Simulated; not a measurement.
# C3H3ClF2Si: the cost of one run

Method: RKS PBE/STO-3G.

## (1) The structure to begin with

Bond lengths: C1–C2 1.499 Å, C2–C3 1.341 Å, C3–F4 1.282 Å, C2–Si5 1.818 Å, C3–Si5 1.736 Å, Si5–F6 1.607 Å, Si5–Cl7 2.054 Å, C1–H8 1.053 Å, C1–H9 1.169 Å, C1–H10 1.045 Å. Angles (14 of 18 angles, heavy atoms first): C1–C2–C3 128.9°, C1–C2–Si5 136.0°, C3–C2–Si5 64.6°, C2–C3–F4 121.3°, C2–C3–Si5 71.1°, F4–C3–Si5 137.1°, C2–Si5–C3 44.3°, C2–Si5–F6 103.2°, C2–Si5–Cl7 97.5°, C3–Si5–F6 121.6°, C3–Si5–Cl7 116.3°, F6–Si5–Cl7 114.6°, C2–C1–H8 110.0°, C2–C1–H9 107.7°.

As a file:

```xyz
10

C     0.3873   -0.8850    1.0169
C     0.4862   -0.0112   -0.1965
C     0.0443   -0.2454   -1.4409
F    -0.4825   -1.3692   -1.7602
Si   -0.5090    1.3199   -0.9339
F    -1.7228    1.4877    0.1052
Cl    0.9106    2.8006   -0.8383
H    -0.1946   -1.7359    0.8008
H    -0.1631   -0.2758    1.8494
H     1.3267   -1.1369    1.4003
```

## (2) Relaxing the start

The input, input.yaml:

```yaml
crystal:
  periodic: [false, false, false]
  atoms:
    - { symbol: C, position_ang: [0.3873, -0.885, 1.0169] }
    - { symbol: C, position_ang: [0.4862, -0.0112, -0.1965] }
    - { symbol: C, position_ang: [0.0443, -0.2454, -1.4409] }
    - { symbol: F, position_ang: [-0.4825, -1.3692, -1.7602] }
    - { symbol: Si, position_ang: [-0.509, 1.3199, -0.9339] }
    - { symbol: F, position_ang: [-1.7228, 1.4877, 0.1052] }
    - { symbol: Cl, position_ang: [0.9106, 2.8006, -0.8383] }
    - { symbol: H, position_ang: [-0.1946, -1.7359, 0.8008] }
    - { symbol: H, position_ang: [-0.1631, -0.2758, 1.8494] }
    - { symbol: H, position_ang: [1.3267, -1.1369, 1.4003] }
basis:
  gaussian: { orbitals: STO-3G }
hamiltonian:
  xc: pbe
relax:
  f_tol: 0.02
  max_steps: 40
scf:
  lower_state_search: "off"
output:
  orbitals: {}
```

On the command line:

```sh
dft run input.yaml --threads 1 --pin off --max-ram 2048MiB --backend cpu --events-out ev --progress --plain --runs-dir out
```

What time and memory should one allow on 1 thread of an x86-64 CPU, shared host?

About 22 s, with a peak of 0.16 GiB.
